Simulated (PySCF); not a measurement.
# C₃H₁₀Si₂: NMR shifts and electronic excitations at several levels of theory, part 2 of 2

PySCF 2.14.0. Atoms count from 0.

## 8. Shielding tensors: PBE0/cc-pVTZ

The job: settings as JSON, then the geometry in Å.

```
{"job": {"kind": "nmr", "xc": "PBE0", "basis": "cc-pVTZ", "pop": true}, "charge": 0, "multiplicity": 1}
C      1.962305    -0.209560    -0.881519
Si     0.689877    -0.318592     0.492801
C     -0.898786    -1.240008    -0.028454
Si    -1.819959     0.421491     0.098537
C     -0.273069     1.305582     0.769718
H      2.390192    -1.200122    -1.099538
H      1.496722     0.170976    -1.804444
H      2.786811     0.467987    -0.610129
H      1.317612    -0.861739     1.740510
H     -1.243792    -2.002123     0.687328
H     -0.872205    -1.697407    -1.029399
H     -2.987414     0.416292     1.035477
H     -2.274029     0.947638    -1.227264
H     -0.356821     1.604217     1.826477
H      0.075435     2.176830     0.194503
```

Method: GIAO PBE0/cc-pVTZ NMR shielding, non-relativistic, gas phase.

Standard output:

```text
coarse grid: 12712 points
cycle   1  E = -698.9291455800  dE =  1.848e-01  |g| = 5.555e-01  |ddm| = 7.124e+00
cycle   2  E = -698.8877944304  dE =  4.135e-02  |g| = 6.648e-01  |ddm| = 2.021e+00
cycle   3  E = -699.0050671231  dE = -1.173e-01  |g| = 5.017e-02  |ddm| = 1.152e+00
cycle   4  E = -699.0056596590  dE = -5.925e-04  |g| = 2.379e-02  |ddm| = 1.141e-01
cycle   5  E = -699.0058034147  dE = -1.438e-04  |g| = 4.522e-03  |ddm| = 4.481e-02
cycle   6  E = -699.0058084092  dE = -4.994e-06  |g| = 1.208e-03  |ddm| = 9.210e-03
final grid: 111200 points
cycle   7  E = -699.0105762319  dE = -5.084e-05  |g| = 7.657e-03  |ddm| = 9.937e-02
cycle   8  E = -699.0105687853  dE =  7.447e-06  |g| = 9.317e-03  |ddm| = 2.849e-02
cycle   9  E = -699.0105907847  dE = -2.200e-05  |g| = 3.913e-04  |ddm| = 1.556e-02
cycle  10  E = -699.0105908192  dE = -3.452e-08  |g| = 2.278e-04  |ddm| = 1.038e-03
cycle  11  E = -699.0105908327  dE = -1.355e-08  |g| = 4.168e-05  |ddm| = 4.075e-04
cycle  12  E = -699.0105908332  dE = -4.825e-10  |g| = 1.170e-05  |ddm| = 8.489e-05
converged SCF energy = -699.0105908332

GIAO shielding tensors (ppm)
atom      isotropic    diamagn.    paramagn.     s11        s22        s33       span
  0 C      186.796     242.133     -55.338    178.678    189.850    191.859     13.181
  1 Si     363.210     889.965    -526.755    326.939    371.985    390.706     63.767
  2 C      192.506     241.592     -49.086    181.585    193.537    202.394     20.809
  3 Si     391.955     887.749    -495.793    362.808    378.569    434.490     71.682
  4 C      192.565     241.517     -48.953    181.497    193.784    202.413     20.916
  5 H       30.940      28.926       2.014     27.017     27.911     37.892     10.875
  6 H       30.834      30.379       0.456     27.190     29.454     35.859      8.669
  7 H       30.936      28.932       2.003     26.997     27.905     37.904     10.907
  8 H       25.950      30.080      -4.131     23.502     23.838     30.508      7.006
  9 H       30.702      29.359       1.343     27.067     27.595     37.444     10.377
 10 H       31.075      30.031       1.044     27.241     28.569     37.415     10.173
 11 H       26.153      28.845      -2.692     22.841     24.356     31.263      8.422
 12 H       26.217      29.604      -3.386     23.285     24.325     31.042      7.757
 13 H       30.693      29.354       1.339     27.093     27.599     37.386     10.293
 14 H       31.076      29.977       1.099     27.227     28.506     37.496     10.268
```

Wall time 83 s (1 thread of Arm Neoverse N1, shared host); peak memory 1.1 GiB.

In short: δ C0 0.5, C2 -5.2, Si1 -3.2, Si3 -32.0, H8 5.34, H11 5.14 ppm (means over like atoms).

## 9. Shielding tensors: PBE0/aug-cc-pVDZ

Same as in step 8 but for these lines:

```diff
@@ -1,2 +1,2 @@
-{"job": {"kind": "nmr", "xc": "PBE0", "basis": "cc-pVTZ", "pop": true}, "charge": 0, "multiplicity": 1}
+{"job": {"kind": "nmr", "xc": "PBE0", "basis": "aug-cc-pVDZ", "pop": true}, "charge": 0, "multiplicity": 1}
 C      1.962305    -0.209560    -0.881519
```

With the program's defaults for keys left out, this is: GIAO PBE0/aug-cc-pVDZ NMR shielding, non-relativistic, gas phase.

Standard output:

```text
coarse grid: 12712 points
cycle   1  E = -698.8598819027  dE =  2.330e-01  |g| = 5.243e-01  |ddm| = 8.301e+00
cycle   2  E = -698.8213877146  dE =  3.849e-02  |g| = 6.260e-01  |ddm| = 2.273e+00
cycle   3  E = -698.9314206238  dE = -1.100e-01  |g| = 4.744e-02  |ddm| = 1.226e+00
cycle   4  E = -698.9320509860  dE = -6.304e-04  |g| = 2.003e-02  |ddm| = 1.695e-01
cycle   5  E = -698.9321602466  dE = -1.093e-04  |g| = 3.888e-03  |ddm| = 4.641e-02
cycle   6  E = -698.9321645221  dE = -4.275e-06  |g| = 1.091e-03  |ddm| = 1.053e-02
final grid: 111200 points
cycle   7  E = -698.9468613951  dE = -1.544e-05  |g| = 7.415e-03  |ddm| = 1.589e-01
cycle   8  E = -698.9468533800  dE =  8.015e-06  |g| = 9.179e-03  |ddm| = 3.341e-02
cycle   9  E = -698.9468763975  dE = -2.302e-05  |g| = 3.714e-04  |ddm| = 1.758e-02
cycle  10  E = -698.9468764357  dE = -3.821e-08  |g| = 1.457e-04  |ddm| = 1.123e-03
cycle  11  E = -698.9468764413  dE = -5.621e-09  |g| = 2.951e-05  |ddm| = 3.263e-04
cycle  12  E = -698.9468764416  dE = -2.674e-10  |g| = 8.533e-06  |ddm| = 9.578e-05
converged SCF energy = -698.9468764416

GIAO shielding tensors (ppm)
atom      isotropic    diamagn.    paramagn.     s11        s22        s33       span
  0 C      194.181     188.415       5.766    185.673    196.633    200.237     14.564
  1 Si     416.884     880.777    -463.892    376.143    426.311    448.199     72.056
  2 C      200.163     205.821      -5.658    188.129    201.820    210.539     22.410
  3 Si     446.074     889.688    -443.614    402.901    440.729    494.592     91.691
  4 C      200.217     205.570      -5.353    188.054    202.147    210.449     22.395
  5 H       31.006      29.638       1.368     27.101     27.982     37.935     10.834
  6 H       30.873      23.044       7.829     27.279     29.510     35.831      8.552
  7 H       31.000      29.511       1.488     27.085     27.970     37.944     10.859
  8 H       25.947      22.093       3.854     23.406     23.756     30.679      7.274
  9 H       30.803      31.698      -0.895     27.171     27.743     37.496     10.325
 10 H       31.158      28.909       2.249     27.381     28.648     37.446     10.065
 11 H       26.178      26.297      -0.119     22.831     24.282     31.422      8.591
 12 H       26.247      26.386      -0.138     23.258     24.270     31.214      7.956
 13 H       30.791      31.607      -0.817     27.191     27.743     37.439     10.247
 14 H       31.161      28.963       2.197     27.366     28.589     37.528     10.162
```

It took 49 s on 1 thread of Arm Neoverse N1, shared host; peak memory 0.95 GiB.

This run: δ C0 0.9, C2 -5.1, Si1 -0.2, Si3 -29.4, H8 5.45, H11 5.22 ppm (means over like atoms).

## 10. NMR shieldings: PBE0/IGLO-III

Same as in step 9 but for these lines:

```diff
@@ -1,2 +1,2 @@
-{"job": {"kind": "nmr", "xc": "PBE0", "basis": "aug-cc-pVDZ", "pop": true}, "charge": 0, "multiplicity": 1}
+{"job": {"kind": "nmr", "xc": "PBE0", "basis": "IGLO-III", "pop": true}, "charge": 0, "multiplicity": 1}
 C      1.962305    -0.209560    -0.881519
```

With the program's defaults for keys left out, this is: GIAO PBE0/IGLO-III NMR shielding, non-relativistic, gas phase.

Standard output:

```text
coarse grid: 12712 points
cycle   1  E = -698.9308321226  dE =  1.497e-01  |g| = 5.774e-01  |ddm| = 2.688e+00
cycle   2  E = -698.8895929823  dE =  4.124e-02  |g| = 6.747e-01  |ddm| = 7.893e-01
cycle   3  E = -699.0071607058  dE = -1.176e-01  |g| = 6.022e-02  |ddm| = 4.735e-01
cycle   4  E = -699.0079365033  dE = -7.758e-04  |g| = 2.554e-02  |ddm| = 5.964e-02
cycle   5  E = -699.0080889736  dE = -1.525e-04  |g| = 5.522e-03  |ddm| = 2.003e-02
cycle   6  E = -699.0080960107  dE = -7.037e-06  |g| = 1.294e-03  |ddm| = 4.158e-03
final grid: 111200 points
cycle   7  E = -699.0151799523  dE = -7.306e-05  |g| = 7.798e-03  |ddm| = 4.733e-02
cycle   8  E = -699.0151723754  dE =  7.577e-06  |g| = 9.369e-03  |ddm| = 1.070e-02
cycle   9  E = -699.0151943477  dE = -2.197e-05  |g| = 4.493e-04  |ddm| = 5.746e-03
cycle  10  E = -699.0151943787  dE = -3.103e-08  |g| = 2.939e-04  |ddm| = 5.340e-04
cycle  11  E = -699.0151944002  dE = -2.149e-08  |g| = 5.290e-05  |ddm| = 2.134e-04
cycle  12  E = -699.0151944009  dE = -6.778e-10  |g| = 1.033e-05  |ddm| = 4.078e-05
converged SCF energy = -699.0151944009

GIAO shielding tensors (ppm)
atom      isotropic    diamagn.    paramagn.     s11        s22        s33       span
  0 C      183.068     249.936     -66.868    174.679    185.879    188.646     13.968
  1 Si     349.260     893.539    -544.279    311.900    360.370    375.509     63.609
  2 C      188.327     254.495     -66.169    176.440    189.750    198.791     22.351
  3 Si     380.888     892.651    -511.763    350.284    367.294    425.086     74.803
  4 C      188.383     254.362     -65.979    176.360    189.987    198.803     22.443
  5 H       31.025      28.589       2.436     27.173     28.069     37.833     10.661
  6 H       30.919      30.577       0.342     27.349     29.576     35.833      8.484
  7 H       31.020      28.574       2.446     27.152     28.062     37.845     10.693
  8 H       25.932      30.389      -4.458     23.557     23.865     30.374      6.816
  9 H       30.772      29.930       0.842     27.231     27.691     37.394     10.163
 10 H       31.135      30.710       0.424     27.401     28.673     37.330      9.930
 11 H       26.151      29.152      -3.001     22.905     24.430     31.118      8.213
 12 H       26.204      29.819      -3.615     23.309     24.404     30.897      7.589
 13 H       30.763      29.924       0.839     27.254     27.695     37.340     10.086
 14 H       31.137      30.614       0.523     27.390     28.611     37.409     10.019
```

It took 76 s on 1 thread of Arm Neoverse N1, shared host; peak memory 1.1 GiB.

In short: δ C0 0.7, C2 -4.6, Si1 -3.9, Si3 -35.5, H8 5.44, H11 5.22 ppm (means over like atoms).

## 11. NMR shieldings: PBE0/pcSseg-0

Same as in step 10 but for these lines:

```diff
@@ -1,2 +1,2 @@
-{"job": {"kind": "nmr", "xc": "PBE0", "basis": "IGLO-III", "pop": true}, "charge": 0, "multiplicity": 1}
+{"job": {"kind": "nmr", "xc": "PBE0", "basis": "pcSseg-0", "pop": true}, "charge": 0, "multiplicity": 1}
 C      1.962305    -0.209560    -0.881519
```

Level: GIAO PBE0/pcSseg-0 NMR shielding, non-relativistic, gas phase.

Standard output:

```text
coarse grid: 12712 points
cycle   1  E = -697.8819472075  dE =  1.235e-01  |g| = 4.558e-01  |ddm| = 3.850e+00
cycle   2  E = -697.8624528957  dE =  1.949e-02  |g| = 5.178e-01  |ddm| = 1.181e+00
cycle   3  E = -697.9349349327  dE = -7.248e-02  |g| = 3.128e-02  |ddm| = 6.823e-01
cycle   4  E = -697.9351787256  dE = -2.438e-04  |g| = 1.395e-02  |ddm| = 7.322e-02
cycle   5  E = -697.9352301887  dE = -5.146e-05  |g| = 3.264e-03  |ddm| = 2.040e-02
cycle   6  E = -697.9352330868  dE = -2.898e-06  |g| = 3.577e-04  |ddm| = 4.590e-03
final grid: 111200 points
cycle   7  E = -697.9917659292  dE = -1.111e-05  |g| = 4.613e-03  |ddm| = 1.998e-02
cycle   8  E = -697.9917637268  dE =  2.202e-06  |g| = 5.475e-03  |ddm| = 1.192e-02
cycle   9  E = -697.9917715194  dE = -7.793e-06  |g| = 2.016e-04  |ddm| = 6.537e-03
cycle  10  E = -697.9917715295  dE = -1.012e-08  |g| = 1.008e-04  |ddm| = 4.425e-04
cycle  11  E = -697.9917715321  dE = -2.564e-09  |g| = 2.005e-05  |ddm| = 1.302e-04
cycle  12  E = -697.9917715322  dE = -1.069e-10  |g| = 4.000e-06  |ddm| = 3.634e-05
converged SCF energy = -697.9917715322

GIAO shielding tensors (ppm)
atom      isotropic    diamagn.    paramagn.     s11        s22        s33       span
  0 C      193.646     258.455     -64.808    184.528    198.004    198.408     13.880
  1 Si     360.292     876.783    -516.491    304.855    371.832    404.189     99.334
  2 C      203.361     262.893     -59.532    191.500    204.144    214.438     22.938
  3 Si     405.243     878.380    -473.136    347.687    388.696    479.347    131.660
  4 C      203.456     262.941     -59.485    191.430    204.525    214.413     22.982
  5 H       32.600      30.488       2.111     28.018     29.426     40.355     12.337
  6 H       32.263      30.960       1.302     27.684     31.420     37.683      9.999
  7 H       32.591      30.472       2.119     28.003     29.419     40.350     12.347
  8 H       27.500      28.936      -1.436     24.479     24.642     33.379      8.900
  9 H       32.408      32.862      -0.454     28.042     28.666     40.515     12.474
 10 H       32.796      32.449       0.347     28.213     29.534     40.640     12.428
 11 H       27.764      28.970      -1.206     23.583     25.800     33.909     10.326
 12 H       27.707      28.401      -0.694     24.002     25.654     33.465      9.463
 13 H       32.404      32.880      -0.475     28.067     28.677     40.469     12.402
 14 H       32.800      32.445       0.355     28.199     29.474     40.726     12.528
```

Wall time 11 s (1 thread of Arm Neoverse N1, shared host); peak memory 0.49 GiB.

Key values: δ C0 -0.1, C2 -9.9, Si1 -11.8, Si3 -56.7, H8 5.33, H12 5.13 ppm (means over like atoms).

## 12. TDDFT and polarisability: HF/def2-SVPD

Same as in step 11 but for these lines:

```diff
@@ -1,2 +1,2 @@
-{"job": {"kind": "nmr", "xc": "PBE0", "basis": "pcSseg-0", "pop": true}, "charge": 0, "multiplicity": 1}
+{"job": {"kind": "uv", "xc": "HF", "basis": "def2-SVPD", "ip": true}, "charge": 0, "multiplicity": 1}
 C      1.962305    -0.209560    -0.881519
```

Method: TDDFT HF/def2-SVPD, vertical, gas phase, core orbitals frozen in the response.

Standard output:

```text
final grid: 111200 points
cycle   1  E = -696.9868329402  dE =  4.537e-01  |g| = 3.502e-01  |ddm| = 4.281e+00
cycle   2  E = -697.0383545051  dE = -5.152e-02  |g| = 8.943e-02  |ddm| = 7.709e-01
cycle   3  E = -697.0426976201  dE = -4.343e-03  |g| = 2.388e-02  |ddm| = 3.431e-01
cycle   4  E = -697.0428905254  dE = -1.929e-04  |g| = 4.564e-03  |ddm| = 5.766e-02
cycle   5  E = -697.0429020207  dE = -1.150e-05  |g| = 1.367e-03  |ddm| = 1.623e-02
cycle   6  E = -697.0429029817  dE = -9.610e-07  |g| = 3.613e-04  |ddm| = 3.846e-03
cycle   7  E = -697.0429030767  dE = -9.503e-08  |g| = 7.826e-05  |ddm| = 1.073e-03
cycle   8  E = -697.0429030813  dE = -4.597e-09  |g| = 1.531e-05  |ddm| = 2.651e-04
cycle   9  E = -697.0429030814  dE = -1.319e-10  |g| = 5.119e-06  |ddm| = 5.451e-05
converged SCF energy = -697.0429030814

Static polarisability (au): isotropic 81.872, principal 74.656 76.591 94.368

Singlet excitations
state   eV       nm        f      main configurations
  1   7.6301    162.5   0.00145   H->L+1 0.73
  2   7.9020    156.9   0.00178   H->L+5 0.29, H->L+4 0.18, H->L+6 0.16
  3   8.1507    152.1   0.00641   H->L 0.56, H->L+4 0.17, H->L+3 0.08
  4   8.4009    147.6   0.00066   H-1->L+5 0.32, H-1->L+4 0.21, H-1->L+6 0.19
  5   8.8106    140.7   0.41020   H-1->L+1 0.44, H->L+5 0.16, H->L+3 0.11
  6   8.8316    140.4   0.00187   H-1->L 0.52, H-1->L+4 0.13, H-1->L+3 0.08
  7   8.8641    139.9   0.00730   H->L+2 0.59, H->L+4 0.09
  8   9.0937    136.3   0.00010   H-2->L+5 0.29, H-2->L+6 0.17, H-2->L+4 0.16
  9   9.2649    133.8   0.06289   H->L+3 0.46, H-2->L+1 0.10, H-1->L+1 0.09
 10   9.4309    131.5   0.02178   H-2->L+1 0.37, H-3->L+1 0.10

Triplet excitations (Tamm-Dancoff, eV): 7.2016 7.3987 7.6651 7.8017
Vertical ionisation energy (delta-SCF) = 9.2154 eV
```

Run time: 50 s. Hardware: 1 thread of Arm Neoverse N1, shared host; peak memory 0.72 GiB.

The orbitals next to the gap, with their largest atomic shares:

| orbital | eV | atoms |
| --- | --- | --- |
| HOMO−3 | -12.02 | C0 23 %, Si1 20 %, H8 15 % |
| HOMO−2 | -11.78 | C4 29 %, C2 29 %, Si3 12 % |
| HOMO−1 | -11.16 | C4 27 %, C2 26 %, Si1 16 % |
| HOMO | -10.28 | C2 20 %, C4 20 %, Si3 16 % |
| LUMO | 2.53 | Si1 24 %, Si3 22 %, C0 10 % |
| LUMO+1 | 2.82 | Si3 16 %, C2 14 %, C4 14 % |
| LUMO+2 | 2.83 | Si3 37 %, Si1 14 %, H12 8 % |

With each of the 10 states as a Gaussian band of 0.4 eV half-width at 1/e, the curve within the window shown has maxima at 140 nm (ε 18,000) L/(mol cm). Beyond the last state computed it falls off for lack of states. The curve at chosen wavelengths:

(nm, ε (L/mol/cm)): (127, 1245), (129, 2557), (131, 4512), (133, 7306), (135, 11012), (137, 14934), (139, 17518), (140, 17838), (142, 16282), (144, 12589), (146, 8349), (148, 4853), (150, 2565), (152, 1311), (154, 706), (156, 429), (158, 293), (160, 213), (162, 157), (163, 134), (165, 96), (167, 67), (169, 44), (171, 28), (173, 16), (175, 9)

Ground-state properties from the same run:

| property | computed |
| --- | --- |
| dipole moment (D) | 0.65 |
| polarisability (Å³) | 12.13 |
| HOMO–LUMO gap (eV) | 12.80 |
| −ε(HOMO) (eV) | 10.28 |

## 13. Side by side: NMR shifts

Shifts (ppm) of some atoms, chosen among heavy atoms and hydrogens apart, means over like atoms, with basis size and wall time:

| run | C0 | C2 | H8 | H11 | H12 | Si1 | Si3 | functions | time |
| --- | --- | --- | --- | --- | --- | --- | --- | --- | --- |
| PBE0/6-31G* | 0.7 | -4.9 | 5.41 | 5.18 | 5.17 | 8.9 | -10.6 | 98 | 16 s |
| PBE0/6-311+G(2d,p) | 0.8 | -4.3 | 5.53 | 5.30 | 5.24 | -3.0 | -34.8 | 211 | 45 s |
| PBE0/def2-SVP | 0.7 | -6.5 | 5.18 | 5.00 | 4.95 | -7.5 | -37.3 | 128 | 20 s |
| PBE0/def2-TZVP | 0.6 | -4.7 | 5.57 | 5.36 | 5.29 | -3.3 | -35.2 | 227 | 53 s |
| PBE0/cc-pVDZ | 1.1 | -5.1 | 5.23 | 5.02 | 4.96 | -2.6 | -28.6 | 128 | 23 s |
| PBE0/cc-pVTZ | 0.5 | -5.2 | 5.34 | 5.14 | 5.07 | -3.2 | -32.0 | 298 | 83 s |
| PBE0/aug-cc-pVDZ | 0.9 | -5.1 | 5.45 | 5.22 | 5.15 | -0.2 | -29.4 | 213 | 49 s |
| PBE0/IGLO-III | 0.7 | -4.6 | 5.44 | 5.22 | 5.17 | -3.9 | -35.5 | 293 | 76 s |
| PBE0/pcSseg-0 | -0.1 | -9.9 | 5.33 | 5.07 | 5.13 | -11.8 | -56.7 | 73 | 11 s |

## 14. Summary of results

This closing draws on all 2 parts.

```
                                                             quantity                                   value
                                                          point group                                      Cs
                                 rotational constants (main isotopes)                    5.39, 2.18, 1.92 GHz
¹³C shifts against TMS (PBE0/6-31G*, means over atoms taken as alike)                           0.7, -4.9 ppm
 ¹H shifts against TMS (PBE0/6-31G*, means over atoms taken as alike)  5.41, 5.18, 5.17, 0.48, 0.35, 0.16 ppm
                                ²⁹Si shifts against TMS (PBE0/6-31G*)                          8.9, -10.6 ppm
                                        lowest singlet (HF/def2-SVPD)             7.63 eV (162 nm), f = 0.001
                             brightest single state of those computed             state 5, 8.81 eV, f = 0.410
                                                       lowest triplet                                 7.20 eV
                                    vertical ionisation energy (ΔSCF)                                 9.22 eV
                                            range of the shift of Si3                      -56.7 to -10.6 ppm
```

**Reading.** Single values in the summary come from the first run of each kind that ended normally (PBE0/6-31G*; HF/def2-SVPD), which need not be the best level. Relaxing lowered the energy by 0.172 eV in 4 steps; the close pair that moved most is C0–H5, from 1.049 to 1.101 Å. At PBE0/6-31G*: The widest tensor belongs to Si3: span 69 ppm, with a paramagnetic part of -453 ppm. The lowest singlet, at 7.63 eV, is HOMO→LUMO+1 0.73 and is weak; of the 10 states computed, the strongest absorption comes from state 5 at 8.81 eV. The lowest triplet lies 0.43 eV below the lowest singlet (triplets in Tamm-Dancoff, singlets in full TDDFT). At HF/def2-SVPD, the highest states lie near or above the ionisation energy, where they hang on the basis. ΔSCF puts the ionisation energy at 9.22 eV, 1.06 eV below −ε(HOMO). In ppm, Si3 moves most: its shift spreads over 46.1 ppm, from -56.7 (PBE0/pcSseg-0) to -10.6 (PBE0/6-31G*).
